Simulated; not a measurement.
# ScClO: the cost of one run

Program: an electronic-structure code. Level of theory: DFT PBE, scalar-relativistic, plane waves, PAW. These are calculated values, not measurements.

## (1) The structure to begin with

Symmetry: P4/nmm, No. 129, tetragonal system. The conventional cell has a = 3.571 Å, b = 3.571 Å, c = 7.956 Å, α = 90.00°, β = 90.00°, γ = 90.00°. Sc (site symmetry 4mm) is surrounded by 4 O at 2.08 Å and 4 Cl at 2.94 Å. Cl (site symmetry 4mm) is surrounded by 4 Sc at 2.94 Å. O (site symmetry -4m2) is surrounded by 4 Sc at 2.08 Å.

Coordinates:

```
Sc Cl O
1.0
     3.57137    0.00000    0.00000
     0.00000    3.57137    0.00000
     0.00000    0.00000    7.95613
Sc Cl O
2 2 2
Direct
  0.00000 0.50000 0.13456
  0.50000 0.00000 0.86544
  0.00000 0.50000 0.67664
  0.50000 0.00000 0.32336
  0.50000 0.50000 0.00000
  0.00000 0.00000 0.00000
```

The structure comes from the Materials Project (structure only).

## (2) The base run

The input, input.yaml:

```yaml
crystal:
  lattice:
    - [3.57137, 0.0, 0.0]
    - [0.0, 3.57137, 0.0]
    - [0.0, 0.0, 7.95613]
  atoms:
    - { symbol: Sc, position: [0.0, 0.5, 0.134563] }
    - { symbol: Sc, position: [0.5, 0.0, 0.865437] }
    - { symbol: Cl, position: [0.0, 0.5, 0.676641] }
    - { symbol: Cl, position: [0.5, 0.0, 0.323359] }
    - { symbol: O, position: [0.5, 0.5, 0.0] }
    - { symbol: O, position: [0.0, 0.0, 0.0] }
basis:
  ecutwfc: 420
  fft_grid_basis: typed
kpoints:
  mp_grid: { grid: [8, 8, 4] }
hamiltonian:
  xc: pbe
  pseudopotentials: { kind: paw }
scf:
  occupations: { method: gaussian, width: 0.05 }
output:
  forces: true
  stress: true
  eigenvalues: true
  bader: true
  write_density: true
  volumetric_format: npy
  elf: true
```

The run is started by

```console
dft run input.yaml --threads 2 --pin off --max-ram 4096MiB --backend cpu --events-out ev --progress --plain --runs-dir out
```

What time and memory should one allow on 2 threads of Arm Neoverse N1, shared host?

About 28 s, with a peak of 0.42 GiB.
